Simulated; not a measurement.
# LaY3O6: the band gap up the ladder of functionals

The task here is to estimate one member of a computed series from the others.

Code: an electronic-structure code. PAW datasets, plane waves. No spin polarisation. The prototype was imposed, so other structures may be more stable.

## The structure to begin with

The cell was relaxed beforehand with r2SCAN.

It is monoclinic, Pm (No. 6); a = 5.904 Å, b = 3.696 Å, c = 6.546 Å, β = 90.8° in the conventional setting, 14.28 Å³ an atom. Near Y stand 7 O at 2.22–2.58 Å; near Y stand 7 O at 2.22–2.56 Å; near O stand 4 Y at 2.17–2.34 Å; near O stand 3 Y at 2.22–2.28 Å and 1 La at 2.31 Å; near O stand 3 Y at 2.44–2.56 Å and 2 La at 2.58 Å.

Coordinates:

```
Y O La
1.0
     5.90424    0.00000   -0.03971
     0.00000    3.69559    0.00000
    -0.04393    0.00000    6.54609
Y O La
3 6 1
Direct
  0.75294 0.00000 0.33093
  0.25081 0.50000 0.17007
  0.26109 0.00000 0.65022
  0.35743 0.00000 0.33184
  0.63703 0.50000 0.17394
  0.99206 0.00000 0.03054
  0.32861 0.50000 0.83214
  0.64354 0.00000 0.65592
  0.00948 0.50000 0.48249
  0.76702 0.50000 0.84191
```

Set-up of the first run:

input.yaml reads:

```yaml
crystal:
  lattice:
    - [5.9042351586, 0.0, -0.03971081]
    - [0.0, 3.695592425, 0.0]
    - [-0.0439291081, 0.0, 6.5460908315]
  atoms:
    - { symbol: "Y", position: [0.7529353773, 0.0, 0.3309348233] }
    - { symbol: "Y", position: [0.2508074834, 0.5, 0.1700662044] }
    - { symbol: O, position: [0.3574252156, 0.0, 0.3318399599] }
    - { symbol: O, position: [0.637029707, 0.5, 0.1739394825] }
    - { symbol: O, position: [-0.0079355709, 0.0, 0.0305433889] }
    - { symbol: La, position: [0.7670203177, 0.5, 0.841908703] }
    - { symbol: "Y", position: [0.2610878565, 0.0, 0.6502176787] }
    - { symbol: O, position: [0.328609552, 0.5, 0.83214345] }
    - { symbol: O, position: [0.6435422439, 0.0, 0.6559186715] }
    - { symbol: O, position: [0.0094778174, 0.5, 0.4824876178] }
kpoints:
  mp_grid: { grid: [4, 8, 4] }
  band_path:
    path:
      - [0.0, 0.0, 0.0]
      - [3.259079253814e-37, 0.5, -9.213857930728e-19]
      - [-1.037004544733e-19, 0.5, 0.5]
      - [-1.037004544733e-19, -2.518025614683e-35, 0.5]
      - [0.0, 0.0, 0.0]
      - [-0.5, 1.430682864487e-20, 0.5]
      - [-0.5, 0.5, 0.5]
      - [3.259079253814e-37, 0.5, -9.213857930728e-19]
      - [-0.5, 0.5, -4.397475553001e-17]
      - [-0.5, 1.430682864487e-20, -4.297074864436e-17]
      - [0.0, 0.0, 0.0]
    npoints: 10
hamiltonian:
  xc: pbe
scf:
  occupations: { method: fermi_dirac, width: 0.02 }
  n_extra_bands: 6
output:
  forces: true
  stress: true
  eigenvalues: true
  write_density: true
  write_potential: true
  elf: true
  volumetric_format: npy
```

Started as:

```
> dft run input.yaml --threads 4 --pin off --max-ram 6451MiB --backend cpu --events-out ev --progress --plain --runs-dir out
```

Among the steps run: Band structure with PBE; r2SCAN; Single point with HSE06; Single point with PBE+SOC; PBE0.

One table of the session follows, with a row left open; its other results are not shown here.

```
  level  gap (eV)
    PBE      3.99
 r2SCAN      4.47
  HSE06         ?
PBE+SOC      3.99
   PBE0      6.19
```

Q: Estimate the row for HSE06 from the others.

The run gave: gap (eV): 5.44. In the column «gap (eV)» it lies between r2SCAN (4.47) and PBE0 (6.19).

Meshes: PBE 4×8×4, r2SCAN 4×8×4, HSE06 4×4×2, PBE+SOC 4×8×4, PBE0 4×4×2

PBE reaches 73 % of the HSE06 value, and r2SCAN 82 %. PBE0 lies 0.75 eV above HSE06, which differs from it by screening the long-range exchange.

To keep in mind: Warnings in the runs' records: stress scf threshold loose, stress exchange threshold loose.

Cost: 5 timed runs behind this (inputs of 10 atoms) took 24 s to 2.5 min of wall time each (median 1.9 min), on 4 threads of Arm Neoverse V1. Among them: PBE band structure, 24 s; r2SCAN single point, 33 s; HSE06 single point, 2.4 min; PBE0 single point, 2.5 min. This isn't a like-for-like benchmark. The hosts were shared with other jobs. The program was a development build.
